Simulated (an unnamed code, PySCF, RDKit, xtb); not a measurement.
**Isomers of GeH2I2, a sample narrowed down**

Which of a sample of isomers of GeH2I2 is the most stable in the gas at 298.15 K, and what are its properties? The sample is small against all isomers, and the most stable one of this formula need not be in it. One structure proposed beforehand is put among the starts (marked given), to see whether the search confirms or beats it.

The funnel: GFN2-xTB relaxations, single points with a density functional, relaxations at PBE0-D4/def2-SVP, harmonic vibrations, and a last energy at a higher level. All values are calculated.

### Step 1. Possible bonding patterns

Isomers were drawn by moving bonds and hydrogen atoms under normal valences; this is a sample, not all of them. O–O, O–halogen and N–halogen bonds and N–N–N chains are not drawn. That gives 1 candidate.

| label | SMILES | spin |
| --- | --- | --- |
| c438 | [I][GeH2][I] | singlet |

Candidates are built by distance geometry, with a force field where one applies, in up to four conformers (letters a to d).

### Step 2. First filter: tight binding

All 2 starts are relaxed the same way. One of them, c438a (given structure), in full:

start.xyz

```xyz
5
c438a
Ge     0.042600    -0.041500    -0.223400
I     -2.208900     0.535000     0.654400
I      1.623600    -0.238900     1.714400
H      0.620400     1.072300    -1.197000
H     -0.027700    -1.400600    -0.989700
```

On the command line:

```
$ xtb start.xyz --gfn 2 --opt
```

What it wrote, cut to the lines that bear on the results:

```text
* xtb version 6.7.1
[...]
          :  # basis functions                  32          :
[...]
          :  # electrons                        20          :
[...]
          :  Hamiltonian                  GFN2-xTB          :
[...]
          :  net charge                          0          :
          :  unpaired electrons                  0          :
[...]
   *** convergence criteria satisfied after 14 iterations ***
[...]
   *** GEOMETRY OPTIMIZATION CONVERGED AFTER 12 ITERATIONS ***
[...]
   *** convergence criteria satisfied after 3 iterations ***
[...]
         ::                     SUMMARY                     ::
         :::::::::::::::::::::::::::::::::::::::::::::::::::::
         :: total energy             -10.675224371157 Eh    ::
         :: gradient norm              0.000075193336 Eh/a0 ::
         :: HOMO-LUMO gap              5.168560566682 eV    ::
         ::.................................................::
         :: SCC energy               -10.699621495879 Eh    ::
         :: -> isotropic ES           -0.005120660906 Eh    ::
         :: -> anisotropic ES          0.000807013627 Eh    ::
         :: -> anisotropic XC         -0.010444338687 Eh    ::
         :: -> dispersion             -0.004534852072 Eh    ::
         :: repulsion energy           0.024397124722 Eh    ::
         :: add. restraining           0.000000000000 Eh    ::
         :: total charge              -0.000000000000 e     ::
         :::::::::::::::::::::::::::::::::::::::::::::::::::::
[...]
        10        2.0000           -0.4380812             -11.9208 (HOMO)
        11                         -0.2481401              -6.7522 (LUMO)
[...]
     #   Z          covCN         q      C6AA      α(0)
     1  32          3.632     0.232   167.389    23.247
     2  53          0.915    -0.093   378.702    33.594
     3  53          0.915    -0.093   378.708    33.594
     4   1          0.935    -0.023     3.488     2.920
     5   1          0.935    -0.023     3.486     2.919
[...]
     #   Z sym  total        # sym  WBO       # sym  WBO       # sym  WBO
 ---------------------------------------------------------------------------
     1  32      3.811 --     2      1.113     3      1.113     4      0.793
                             5      0.793
     2  53      1.296 --     1      1.113
     3  53      1.295 --     1      1.113
     4   1      0.999 --     1      0.793
     5   1      0.999 --     1      0.793
 ---------------------------------------------------------------------------
[...]
molecular dipole:
                 x           y           z       tot (Debye)
 q only:        0.101      -0.057      -0.403
   full:        0.447      -0.251      -1.781       4.711
molecular quadrupole (traceless):
[...]
          | TOTAL ENERGY              -10.675224371157 Eh   |
          | GRADIENT NORM               0.000075193336 Eh/α |
          | HOMO-LUMO GAP               5.168560566682 eV   |
           -------------------------------------------------
[...]
```

### Step 3. The minima found

2 of the 2 relaxations converged; 1 ended on a minimum already found. 1 distinct structure remains:

| label | start | SMILES after | spin | energy (kcal/mol) |
| --- | --- | --- | --- | --- |
| c438a | given | [I][GeH2][I] | singlet | 0.0 |

### Step 4. Screening with a density functional

A choice of the minima (the low ones first, few conformers of a pattern, up to a cap) and the lowest that fell apart get a single point at r2SCAN-D4/def2-SVP on the tight-binding geometry, and one at HF/STO-3G for comparison. The lowest singlets are also tried as triplets at the same geometry (label ending in t). The first, c438a:

input.yaml

```yaml
crystal:
  periodic: [false, false, false]
  atoms:
    - symbol: Ge
      position_ang: [0.063459, -0.044912, -0.221456]
    - symbol: I
      position_ang: [-2.218979, 0.556506, 0.577108]
    - symbol: I
      position_ang: [1.669685, -0.266919, 1.670685]
    - symbol: H
      position_ang: [0.553038, 1.055658, -1.133037]
    - symbol: H
      position_ang: [-0.017202, -1.374034, -0.934601]
basis:
  gaussian: {orbitals: def2-SVP}
hamiltonian: {xc: r2scan, dispersion: d4}
scf: {lower_state_search: "off"}
output: {orbitals: {seedname: orbitals}}
```

On the command line:

```
$ dft run input.yaml --threads 2 --pin off --max-ram 5220MiB --events-out events.jsonl --progress --plain --runs-dir runs
```

What it wrote, cut to the lines that bear on the results:

```text
Warning: RAYON_NUM_THREADS=2 ignored (pool sized by the plan → 2); use --threads N
Functional definition: r2SCAN
  name "r2SCAN"
[...]
1099 factors; their error is unknown
[...]
mean field -72753.52222888 eV, -2673.6426278029 hartree, gradient 7.5e-7 eV, S^2 0.000000; 0 other end points of the search recorded, 0 dependent functions left out
reference -72753.52223719 eV, -2673.6426281082 hartree; 42, 42 occupied and 52, 52 virtual orbitals, 1099 factors
Total energy: -72753.55627506 eV, -2673.6438789770 hartree
Checks for a lower state left out: stability, starts, cluster_reference, orbital_swaps, neighbouring_geometries, increment
```

It took 1.9 s on 2 threads of Arm Neoverse V2, shared host.

Relative energies in kcal/mol, each column from its lowest structure that stays in one piece:

| label | SMILES | spin | GFN2-xTB | HF/STO-3G | r2SCAN-D4/def2-SVP |
| --- | --- | --- | --- | --- | --- |
| c438a | [I][GeH2][I] | singlet | 0.0 | 0.0 | 0.0 |
| c438at | [I][GeH2][I] | triplet | – | – | 96.6 |

### Step 5. Refinement at PBE0-D4/def2-SVP

2 candidates are relaxed at PBE0-D4/def2-SVP (chosen among the lowest in one piece, with other spins of them). The first, c438a:

input.yaml

```yaml
crystal:
  periodic: [false, false, false]
  atoms:
    - {symbol: Ge, position_ang: [0.063459, -0.044912, -0.221456]}
    - {symbol: I, position_ang: [-2.218979, 0.556506, 0.577108]}
    - {symbol: I, position_ang: [1.669685, -0.266919, 1.670685]}
    - {symbol: H, position_ang: [0.553038, 1.055658, -1.133037]}
    - {symbol: H, position_ang: [-0.017202, -1.374034, -0.934601]}
basis:
  gaussian:
    orbitals: def2-SVP
relax:
  f_tol: 0.003
hamiltonian:
  xc: {name: PBE0}
  dispersion: d4
scf:
  lower_state_search: "off"
```

On the command line:

```
$ dft run input.yaml --threads 2 --pin off --max-ram 5220MiB --events-out events.jsonl --progress --plain --runs-dir runs
```

What it wrote, cut to the lines that bear on the results:

```text
Warning: RAYON_NUM_THREADS=2 ignored (pool sized by the plan → 2); use --threads N
[...]
Functional definition: PBE0
  name "PBE0"
[...]
1196 factors; integrals over basis functions are off by at most 3.0e-4 eV
[...]
mean field -72740.94628730 eV, -2673.1804704739 hartree, gradient 2.2e-6 eV, S^2 0.000000; 0 other end points of the search recorded, 0 dependent functions left out
[...]
reference -72740.94631041 eV, -2673.1804713234 hartree; 42, 42 occupied and 52, 52 virtual orbitals, 1196 factors
relax step   1: F+E_penalty+E_count = -72741.09123768 eV  Δ(F+E_penalty+E_count) = +0.000e0 eV  max|allowed force component| = 4.139e-1 eV/Å  Δτ_max = 0.0000 Å  (13 SCF iters, accepted)
[...]
relax step   4: F+E_penalty+E_count = -72741.10730138 eV  Δ(F+E_penalty+E_count) = -2.440e-3 eV  max|allowed force component| = 1.255e-2 eV/Å  Δτ_max = 0.0100 Å  (19 SCF iters, accepted)
[...]
relax step   5: F+E_penalty+E_count = -72741.10734718 eV  Δ(F+E_penalty+E_count) = -4.579e-5 eV  max|allowed force component| = 4.387e-4 eV/Å  Δτ_max = 0.0023 Å  (12 SCF iters, accepted)
Total energy: -72741.10737036 eV, -2673.1863901671 hartree
Atom 0 at     0.067179    -0.046759    -0.235669 Å, force    -0.000130     0.000024     0.000119 eV/Å
Atom 1 at    -2.224662     0.558909     0.591806 Å, force    -0.000157     0.000040    -0.000037 eV/Å
Atom 2 at     1.667676    -0.265266     1.686486 Å, force     0.000244    -0.000038     0.000167 eV/Å
Atom 3 at     0.562339     1.085460    -1.143850 Å, force     0.000119     0.000412    -0.000154 eV/Å
Atom 4 at    -0.022530    -1.406046    -0.940075 Å, force    -0.000077    -0.000439    -0.000095 eV/Å
Dipole moment:     0.068436    -0.038322    -0.272154 e Å
Checks for a lower state left out: stability, starts, cluster_reference, orbital_swaps, neighbouring_geometries, increment
```

It took 13 s on 2 threads of Arm Neoverse V2, shared host.

Energy change by step (eV): 0.0000, -0.0136, -0.0113, -0.0161, -0.0161.

After the run. Bond lengths: Ge1–I2 2.511 Å, Ge1–I3 2.511 Å, Ge1–H4 1.534 Å, Ge1–H5 1.534 Å. Angles: I2–Ge1–I3 110.5°, I2–Ge1–H4 108.2°, I2–Ge1–H5 108.2°, I3–Ge1–H4 108.2°, I3–Ge1–H5 108.2°, H4–Ge1–H5 113.7°.

### Step 6. The relaxed candidates

| label | spin | r2SCAN-D4/def2-SVP (kcal/mol) | PBE0-D4/def2-SVP, relaxed (kcal/mol) | time | note |
| --- | --- | --- | --- | --- | --- |
| c438a | singlet | 0.0 | 0.0 | 13 s |  |
| c438at | triplet | 96.6 | 66.1 | 4.1 min | rearranged to [GeH2][I].[I] ‡ |

‡ marks the bonded skeleton alone, with all bonds drawn single: no Lewis structure was assigned that passes a check against the bond lengths.

c438a: Bond lengths: Ge1–I2 2.511 Å, Ge1–I3 2.511 Å, Ge1–H4 1.534 Å, Ge1–H5 1.534 Å. Angles: I2–Ge1–I3 110.5°, I2–Ge1–H4 108.2°, I2–Ge1–H5 108.2°, I3–Ge1–H4 108.2°, I3–Ge1–H5 108.2°, H4–Ge1–H5 113.7°.

c438at: Bond lengths: Ge1–I3 2.533 Å, Ge1–H4 1.616 Å, Ge1–H5 1.554 Å. Angles: I3–Ge1–H4 102.7°, I3–Ge1–H5 108.7°, H4–Ge1–H5 105.7°. A long bond or contact: Ge1–I2 3.109 Å.

### Step 7. Are they minima? Harmonic frequencies

The lowest few in one piece go on as finalists. Harmonic vibrations at PBE0-D4/def2-SVP test each finalist and give the zero-point energy and the thermal terms. The first, c438a:

input.yaml

```yaml
crystal:
  periodic: [false, false, false]
  atoms:
    - symbol: Ge
      position_ang: [0.067179, -0.046759, -0.235669]
    - symbol: I
      position_ang: [-2.224662, 0.558909, 0.591806]
    - symbol: I
      position_ang: [1.667676, -0.265266, 1.686486]
    - symbol: H
      position_ang: [0.562339, 1.085460, -1.143850]
    - symbol: H
      position_ang: [-0.022530, -1.406046, -0.940075]
basis:
  gaussian: {orbitals: def2-SVP}
hamiltonian: {xc: {name: PBE0}, dispersion: d4}
scf: {lower_state_search: "off"}
phonons: {}
```

On the command line:

```
$ dft run input.yaml --threads 2 --pin off --max-ram 5220MiB --events-out events.jsonl --progress --plain --runs-dir runs
```

What it wrote, cut to the lines that bear on the results:

```text
Warning: RAYON_NUM_THREADS=2 ignored (pool sized by the plan → 2); use --threads N
[... 2 set-up lines as earlier in the session ...]
[...]
1198 factors; integrals over basis functions are off by at most 2.3e-4 eV
[...]
mean field -72740.96291897 eV, -2673.1810816768 hartree, gradient 2.3e-6 eV, S^2 0.000000; 0 other end points of the search recorded, 0 dependent functions left out
[...]
reference -72740.96294216 eV, -2673.1810825286 hartree; 42, 42 occupied and 52, 52 virtual orbitals, 1198 factors
[...]
1198 factors; integrals over basis functions are off by at most 2.3e-4 eV
[...]
mean field -72740.96286707 eV, -2673.1810797693 hartree, gradient 3.1e-6 eV, S^2 0.000000; 0 other end points of the search recorded, 0 dependent functions left out
[...]
reference -72740.96289025 eV, -2673.1810806211 hartree; 42, 42 occupied and 52, 52 virtual orbitals, 1198 factors
[...]
reference -72740.96293584 eV, -2673.1810822966 hartree; 42, 42 occupied and 52, 52 virtual orbitals, 1198 factors
Total energy: -72741.10737057 eV, -2673.1863901751 hartree
Atom 0 at     0.067179    -0.046759    -0.235669 Å, force    -0.000134     0.000022     0.000123 eV/Å
Atom 1 at    -2.224662     0.558909     0.591806 Å, force    -0.000154     0.000039    -0.000038 eV/Å
Atom 2 at     1.667676    -0.265266     1.686486 Å, force     0.000245    -0.000038     0.000168 eV/Å
Atom 3 at     0.562339     1.085460    -1.143850 Å, force     0.000121     0.000416    -0.000158 eV/Å
Atom 4 at    -0.022530    -1.406046    -0.940075 Å, force    -0.000077    -0.000439    -0.000095 eV/Å
Dipole moment:     0.068436    -0.038322    -0.272154 e Å
Vibrations: 73.21 236.85 271.14 446.40 621.17 728.41 842.10 2173.50 2190.41 cm⁻¹, zero-point energy 0.470098 eV
Checks for a lower state left out: stability, starts, cluster_reference, orbital_swaps, neighbouring_geometries, increment
```

It took 70 s on 2 threads of Arm Neoverse V2, shared host.

### Step 8. Zero-point energy and free-energy terms

At 298.15 K and 1 atm, ideal gas, rigid rotor and harmonic oscillator:

| label | SMILES | spin | point group | lowest mode (cm⁻¹) | zero-point (kcal/mol) | G − E (kcal/mol) |
| --- | --- | --- | --- | --- | --- | --- |
| c438a | [I][GeH2][I] | singlet | C2v | 73 | 10.8 | -9.6 |
| c438at | [GeH2][I].[I] ‡ | triplet | C1 | 38 | 8.9 | -14.4 |

Chiral structures get −RT ln 2 for their mirror image.

‡ marks the bonded skeleton alone, with all bonds drawn single: no Lewis structure was assigned that passes a check against the bond lengths.

### Step 9. The final energy

Each finalist gets a single point at CCSD(T)/def2-SVP + MP2/def2-TZVPP - MP2/def2-SVP.

c438a, CCSD(T)/def2-SVP:

input.yaml

```yaml
crystal:
  periodic: [false, false, false]
  atoms:
    - {symbol: Ge, position_ang: [0.067179, -0.046759, -0.235669]}
    - {symbol: I, position_ang: [-2.224662, 0.558909, 0.591806]}
    - {symbol: I, position_ang: [1.667676, -0.265266, 1.686486]}
    - {symbol: H, position_ang: [0.562339, 1.085460, -1.143850]}
    - {symbol: H, position_ang: [-0.022530, -1.406046, -0.940075]}
basis:
  gaussian:
    orbitals: def2-SVP
correlation:
  method: ccsd_t
  frozen_orbitals: {Ge: 9, H: 0, I: 4}
```

On the command line:

```
$ dft run input.yaml --threads 2 --pin off --max-ram 5220MiB --events-out events.jsonl --progress --plain --runs-dir runs
```

What it wrote, cut to the lines that bear on the results:

```text
Warning: RAYON_NUM_THREADS=2 ignored (pool sized by the plan → 2); use --threads N
Functional definition: HF
  name "HF"
[...]
1086 factors; integrals over basis functions are off by at most 1.3e-3 eV
[...]
mean field -72644.87241578 eV, -2669.6498208168 hartree, gradient 2.1e-6 eV, S^2 0.000000; 0 other end points of the search recorded, 0 dependent functions left out
17 core orbitals not correlated: weight in the atoms' cores, before any rotation towards them, 1.000 or more for the frozen orbitals, at most 0.000 for the correlated occupied ones
reference -72644.87241578 eV, -2669.6498208168 hartree; 25, 25 occupied and 52, 52 virtual orbitals, 1086 factors
second order -12.66506427 eV of doubles, -0.00000000 eV of singles
cycle   1  -12.75139689 eV  change   -8.6e-2 eV  update   8.3e-2
[...]
cycle   8  -13.13973975 eV  change   -1.2e-5 eV  update   2.3e-5
perturbative correction -0.35178270 eV, -0.0129277759 hartree
Total energy: -72658.36393823 eV, -2670.1456251221 hartree
```

Wall time 11 s (2 threads of Arm Neoverse V2, shared host).

### Step 10. c438a at MP2/def2-TZVPP

Edit input.yaml of step 9 so:

```diff
@@ -10,5 +10,7 @@
   gaussian:
-    orbitals: def2-SVP
+    orbitals: def2-TZVPP
+magnetization:
+  spin_polarized: false
 correlation:
-  method: ccsd_t
+  method: mp2
   frozen_orbitals: {Ge: 9, H: 0, I: 4}
```

On the command line:

```
$ dft run input.yaml --threads 2 --pin off --max-ram 5220MiB --events-out events.jsonl --progress --plain --runs-dir runs
```

What it wrote:

```text
Warning: RAYON_NUM_THREADS=2 ignored (pool sized by the plan → 2); use --threads N
[... 2 set-up lines as earlier in the session ...]
  exchange = exact_x
  correlation = 0
1427 factors; integrals over basis functions are off by at most 6.3e-4 eV
mean field evaluation 1: about -72651.4799 eV, gradient 1.7e1 eV
mean field evaluation 2: about -72651.5328 eV, gradient 1.8e1 eV
mean field evaluation 4: about -72652.6364 eV, gradient 2.2e0 eV
mean field evaluation 8: about -72652.6591 eV, gradient 1.8e-1 eV
mean field -72652.65940366 eV, -2669.9359873432 hartree, gradient 1.2e-6 eV, S^2 0.000000; 0 other end points of the search recorded, 0 dependent functions left out
17 core orbitals not correlated: weight in the atoms' cores, before any rotation towards them, 1.000 or more for the frozen orbitals, at most 0.000 for the correlated occupied ones
reference -72652.65940366 eV, -2669.9359873432 hartree; 25, 25 occupied and 134, 134 virtual orbitals, 1427 factors
second order -33.88700414 eV of doubles, -0.00000000 eV of singles
Total energy: -72686.54640780 eV, -2671.1813117758 hartree
```

Wall time 5.4 s (2 threads of Arm Neoverse V2, shared host).

### Step 11. c438at at CCSD(T)/def2-SVP

input.yaml

```yaml
crystal:
  periodic: [false, false, false]
  atoms:
    - {symbol: Ge, position_ang: [0.100642, -0.447671, 0.353036]}
    - {symbol: I, position_ang: [-2.430516, 1.207826, -0.368320]}
    - {symbol: I, position_ang: [2.493717, -0.186280, 1.140322]}
    - {symbol: H, position_ang: [-0.161323, 0.928190, -0.452467]}
    - {symbol: H, position_ang: [0.047481, -1.575767, -0.713873]}
basis:
  gaussian:
    orbitals: def2-SVP
magnetization:
  spin_polarized: true
  initial_magnetization: 2
correlation:
  method: ccsd_t
  frozen_orbitals: {Ge: 9, H: 0, I: 4}
scf:
  omitted_lower_state_checks: [cluster_reference]
```

On the command line:

```
$ dft run input.yaml --threads 2 --pin off --max-ram 5220MiB --events-out events.jsonl --progress --plain --runs-dir runs
```

What it wrote, cut to the lines that bear on the results:

```text
Warning: RAYON_NUM_THREADS=2 ignored (pool sized by the plan → 2); use --threads N
[... 2 set-up lines as earlier in the session ...]
[...]
1086 factors; integrals over basis functions are off by at most 1.4e-3 eV
[...]
mean field -72642.27284280 eV, -2669.5542882717 hartree, gradient 3.5e-6 eV, S^2 2.016483; 5 other end points of the search recorded, 0 dependent functions left out
17 core orbitals not correlated: weight in the atoms' cores, before any rotation towards them, 1.000 or more for the frozen orbitals, at most 0.000 for the correlated occupied ones
reference -72642.27284280 eV, -2669.5542882717 hartree; 26, 24 occupied and 51, 53 virtual orbitals, 1086 factors
second order -12.11304008 eV of doubles, -0.00000000 eV of singles
cycle   1  -12.33091985 eV  change   -2.2e-1 eV  update   9.2e-2
[...]
cycle  13  -12.76295360 eV  change   -1.4e-5 eV  update   3.0e-5
perturbative correction -0.34091592 eV, -0.0125284290 hartree
Total energy: -72655.37671232 eV, -2670.0358465945 hartree
Checks for a lower state left out: cluster_reference
```

It took 53 s on 2 threads of Arm Neoverse V2, shared host; peak memory 0.88 GiB.

### Step 12. The ranking

Energies in kcal/mol from c438a; G adds the thermal terms to the CCSD(T)/def2-SVP + MP2/def2-TZVPP - MP2/def2-SVP energy.

| label | SMILES | spin | PBE0-D4/def2-SVP | HF/def2-SVP | MP2/def2-SVP | CCSD(T)/def2-SVP + MP2/def2-TZVPP - MP2/def2-SVP | G | share at equilibrium | T1 |
| --- | --- | --- | --- | --- | --- | --- | --- | --- | --- |
| c438a | [I][GeH2][I] | singlet | 0.0 | 0.0 | 0.0 | 0.0 | 0.0 | 100.0 % | 0.007 |
| c438at | [GeH2][I].[I] ‡ | triplet | 66.1 | 59.9 | 72.7 | 72.4 | 67.6 | < 0.1 % | 0.013 |

‡ marks the bonded skeleton alone, with all bonds drawn single: no Lewis structure was assigned that passes a check against the bond lengths.

Lowest found: c438a, `[I][GeH2][I]`, a singlet of point group C2v. Bond lengths: Ge1–I2 2.511 Å, Ge1–I3 2.511 Å, Ge1–H4 1.534 Å, Ge1–H5 1.534 Å. Angles: I2–Ge1–I3 110.5°, I2–Ge1–H4 108.2°, I2–Ge1–H5 108.2°, I3–Ge1–H4 108.2°, I3–Ge1–H5 108.2°, H4–Ge1–H5 113.7°.

```xyz
5

Ge    0.0672   -0.0468   -0.2357
I    -2.2247    0.5589    0.5918
I     1.6677   -0.2653    1.6865
H     0.5623    1.0855   -1.1439
H    -0.0225   -1.4060   -0.9401
```

(Continued in part 2 of 2.)
